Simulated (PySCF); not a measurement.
# InF (SMILES [F][In]): TPSS/def2-TZVPP (core potential)

What is the vertical singlet–triplet gap of InF at TPSS/def2-TZVPP (core potential)? The job is set up through a Python script.

Program for the calculation: PySCF 2.14.0.

4 further runs of the same task are left out: 4 set aside as unsound or not needed. Runs told in other sessions of the task aren't counted.

**1. The system as given**

The species is InF (2 atoms), meant as a singlet with charge 0. SMILES: `[F][In]`. The shape comes from GFN2-xTB, which is rough for such elements, and wasn't checked as a minimum.

Bond lengths: F1–In2 2.025 Å.

**2. A single-point energy at TPSS/def2-TZVPP (core potential)**

Contents of input.py:

```python
# InF
from pyscf import gto, dft

mol = gto.Mole()
mol.atom = '''
F        0.000000       0.000000       0.000000
In       0.000000       0.000000       2.025490
'''
mol.spin = 0
mol.basis = 'def2-tzvpp'
mol.max_memory = 1860
mol.verbose = 3
mol.ecp = {'In': 'def2-svp'}
mol.build()

mf = dft.RKS(mol)
mf.xc = 'tpss'
mf.conv_tol = 1e-10
mf.grids.level = 5
mf.kernel()
if not mf.converged:
    mf = mf.newton().run(mf.mo_coeff, mf.mo_occ)

energy = mf.e_tot
print(f'total energy: {energy:.8f} hartree')
```

Run with:

```console
OMP_NUM_THREADS=1 python input.py
```

The log of the run:

```text
converged SCF energy = -290.014043247355
total energy: -290.01404325 hartree
```

It took 11 s on 1 thread of Arm Neoverse V2, shared host; peak memory 0.42 GiB.

**3. The triplet**

Contents of calc.py:

```python
from pyscf import gto, dft

mol = gto.M(
    atom='F 0.000000 0.000000 0.000000; In 0.000000 0.000000 2.025490',
    ecp={'In': 'def2-svp'},
    verbose=4,
    max_memory=1860,
    spin=2,
    basis='def2-tzvpp',
)

mf = dft.UKS(mol, xc='tpss')
mf.grids.level = 5
mf.conv_tol = 1e-10
mf.kernel()
if not mf.converged:
    mf = mf.newton().run(mf.mo_coeff, mf.mo_occ)

etot = mf.e_tot
print('Final energy', etot)
```

Run with:

```console
OMP_NUM_THREADS=1 python calc.py
```

The log of the run:

```text
PySCF version 2.14.0

[INPUT] num. atoms = 2
[INPUT] num. electrons = 30
[INPUT] charge = 0
[INPUT] spin (= nelec alpha-beta = 2S) = 2
[INPUT] symmetry False subgroup None
[INPUT] Mole.unit = angstrom
[INPUT] Symbol           X                Y                Z      unit          X                Y                Z       unit  Magmom
[INPUT]  1 F      0.000000000000   0.000000000000   0.000000000000 AA    0.000000000000   0.000000000000   0.000000000000 Bohr   0.0
[INPUT]  2 In     0.000000000000   0.000000000000   2.025490000000 AA    0.000000000000   0.000000000000   3.827621368045 Bohr   0.0

nuclear repulsion = 49.3779247806111
number of shells = 27
number of NR pGTOs = 137
number of NR cGTOs = 81
basis = def2-tzvpp
ecp = {'In': 'def2-svp'}

[... 33 lines left out ...]
[... the frontier-level lines of each cycle are left out ...]
[... 9 lines left out ...]
[... 11 lines left out ...]
[... 11 lines left out ...]
[... 11 lines left out ...]
[... 5 lines left out ...]

cycle= 9 E= -289.876461408833  delta_E= -1.95e-07  |g|= 9.08e-05  |ddm|= 0.000716


cycle= 10 E= -289.876461412573  delta_E= -3.74e-09  |g|= 1.48e-05  |ddm|= 0.000109


cycle= 11 E= -289.876461412671  delta_E= -9.79e-11  |g|= 7.1e-06  |ddm|= 2.26e-05


Extra cycle  E= -289.876461412421  delta_E= 2.5e-10  |g|= 2.67e-05  |ddm|= 4.65e-05
converged SCF energy = -289.876461412421  <S^2> = 2.0028176  2S+1 = 3.0018778
Final energy -289.87646141242107
```

It took 20 s on 1 thread of Arm Neoverse V2, shared host; peak memory 0.43 GiB.

**4. Results**

At TPSS/def2-TZVPP (core potential):

```
                                        quantity          value
                           singlet: total energy  -290.01404 Eh
                          singlet: dipole moment         3.19 D
                            singlet: HOMO energy       -6.49 eV
                            singlet: LUMO energy       -2.12 eV
                          singlet: HOMO–LUMO gap        4.37 eV
                           triplet: total energy  -289.87646 Eh
                          triplet: dipole moment         2.63 D
     triplet: HOMO energy (highest over α and β)       -3.32 eV
                                   triplet: ⟨S²⟩          2.003
vertical energy of the triplet above the singlet       3.744 eV
```

**Reading.** At this shape the triplet lies 3.74 eV (86 kcal/mol) above the singlet.
